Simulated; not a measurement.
# CH5F2NSi: vertical spin-state energies

Which spin state of CH5F2NSi lies lowest at this geometry? A script is to give vertical spin-state energies; the system is CH5F2NSi.

Computed with an electronic-structure code, driven from Python. Level of theory: PBE/6-31G*.

## Step 1: The system

Bond lengths: F1–C2 1.356 Å, C2–F3 1.324 Å, C2–N4 1.485 Å, N4–Si5 1.632 Å, C2–H6 1.103 Å, N4–H7 1.034 Å, Si5–H8 1.505 Å, Si5–H9 1.513 Å, Si5–H10 1.447 Å. Angles (14 of 15 angles, heavy atoms first): F1–C2–F3 103.8°, F1–C2–N4 108.6°, F3–C2–N4 108.2°, C2–N4–Si5 122.8°, F1–C2–H6 111.3°, F3–C2–H6 109.6°, N4–C2–H6 114.8°, C2–N4–H7 102.1°, Si5–N4–H7 110.3°, N4–Si5–H8 109.6°, N4–Si5–H9 108.9°, N4–Si5–H10 108.5°, H8–Si5–H9 108.6°, H8–Si5–H10 110.5°.

The script reads ch5f2nsi.xyz:

```xyz
10

F    -1.35540   -2.07480   -0.23020
C    -0.75860   -1.03510    0.40410
F     0.03480   -1.61830    1.28960
N     0.09200   -0.30980   -0.57390
Si    0.86850    1.07930   -0.21250
H    -1.49870   -0.40710    0.92820
H    -0.56240   -0.16060   -1.36110
H     1.88790    0.82180    0.86440
H    -0.13750    2.08350    0.30570
H     1.51240    1.57000   -1.41150
```

## Step 2: The code

spin.py

```python
"""Gap between spin states of CH5F2NSi at one geometry."""

import dft as az


def main() -> None:
    geometry = az.Crystal.molecule_from_extxyz("ch5f2nsi.xyz")

    model = geometry.calculation().basis(gaussian="6-31G*").functional("pbe")
    found = {}
    for unpaired in [0, 2]:
        r = model.spin("collinear", total=unpaired).run(threads=1, pin="off").report
        s = unpaired / 2
        found[unpaired] = r["free_energy_ev"]
        print(f"2S+1 = {unpaired + 1}: E = {found[unpaired]:.5f} eV, <S^2> = {abs(r['mean_field']['state']['spin_squared']):.3f} (pure state {s * (s + 1):.2f})")
    lowest = min(found, key=found.get)
    for unpaired, e in found.items():
        print(f"multiplicity {unpaired + 1}: {23.060548 * (e - found[lowest]):.1f} kcal/mol above the lowest")


if __name__ == "__main__":
    main()
```

## Step 3: The input behind the calls

The engine receives this input (first run):

```yaml
crystal:
  periodic: [false, false, false]
  atoms:
    - { symbol: F, position_ang: [-1.3554, -2.0748, -0.2302] }
    - { symbol: C, position_ang: [-0.7586, -1.0351, 0.4041] }
    - { symbol: F, position_ang: [0.0348, -1.6183, 1.2896] }
    - { symbol: "N", position_ang: [0.092, -0.3098, -0.5739] }
    - { symbol: Si, position_ang: [0.8685, 1.0793, -0.2125] }
    - { symbol: H, position_ang: [-1.4987, -0.4071, 0.9282] }
    - { symbol: H, position_ang: [-0.5624, -0.1606, -1.3611] }
    - { symbol: H, position_ang: [1.8879, 0.8218, 0.8644] }
    - { symbol: H, position_ang: [-0.1375, 2.0835, 0.3057] }
    - { symbol: H, position_ang: [1.5124, 1.57, -1.4115] }
basis:
  gaussian:
    orbitals: "6-31G*"
hamiltonian:
  xc: pbe
magnetization:
  spin_polarized: true
  initial_magnetization: 0.0
```

## Step 4: Launch

The run is started by

```console
> python spin.py
```

What it wrote:

```text
2S+1 = 1: E = -15906.22685 eV, <S^2> = 0.000 (pure state 0.00)
2S+1 = 3: E = -15899.82932 eV, <S^2> = 2.004 (pure state 2.00)
multiplicity 1: 0.0 kcal/mol above the lowest
multiplicity 3: 147.5 kcal/mol above the lowest
```

It took 12 s on 1 thread of Intel Xeon Platinum 8259CL at 2.50GHz (Skylake/Cascade Lake), shared host; peak memory 0.24 GiB.

## Step 5: What changed from run to run

The engine's inputs for the other runs:

Run 2, against run 1:

```diff
@@ -21 +21 @@
-  initial_magnetization: 0.0
+  initial_magnetization: 2.0
```

## Step 6: What each run gave

From the records of these 2 runs:

```csv
run,2S+1,energy from run 1 (eV),<S²>,SCF cycles,CPU time (s)
1,1,0.0000,0.00,17,4.2
2,3,6.3975,2.00,46,7.7
```

## Step 7: Outcome

| quantity | value |
| --- | --- |
| runs compared | 2 |
| lowest | run 1 (2S+1 = 1) |
| next above it by | 6.398 eV |

In order: multiplicity 1 (+0.00 eV) and multiplicity 3 (+6.40 eV), all at the one geometry. The geometry is a force-field or estimated start, not a minimum of this method, and the basis set is short of its limit. All parts are taken at fixed geometry, without zero-point energy.
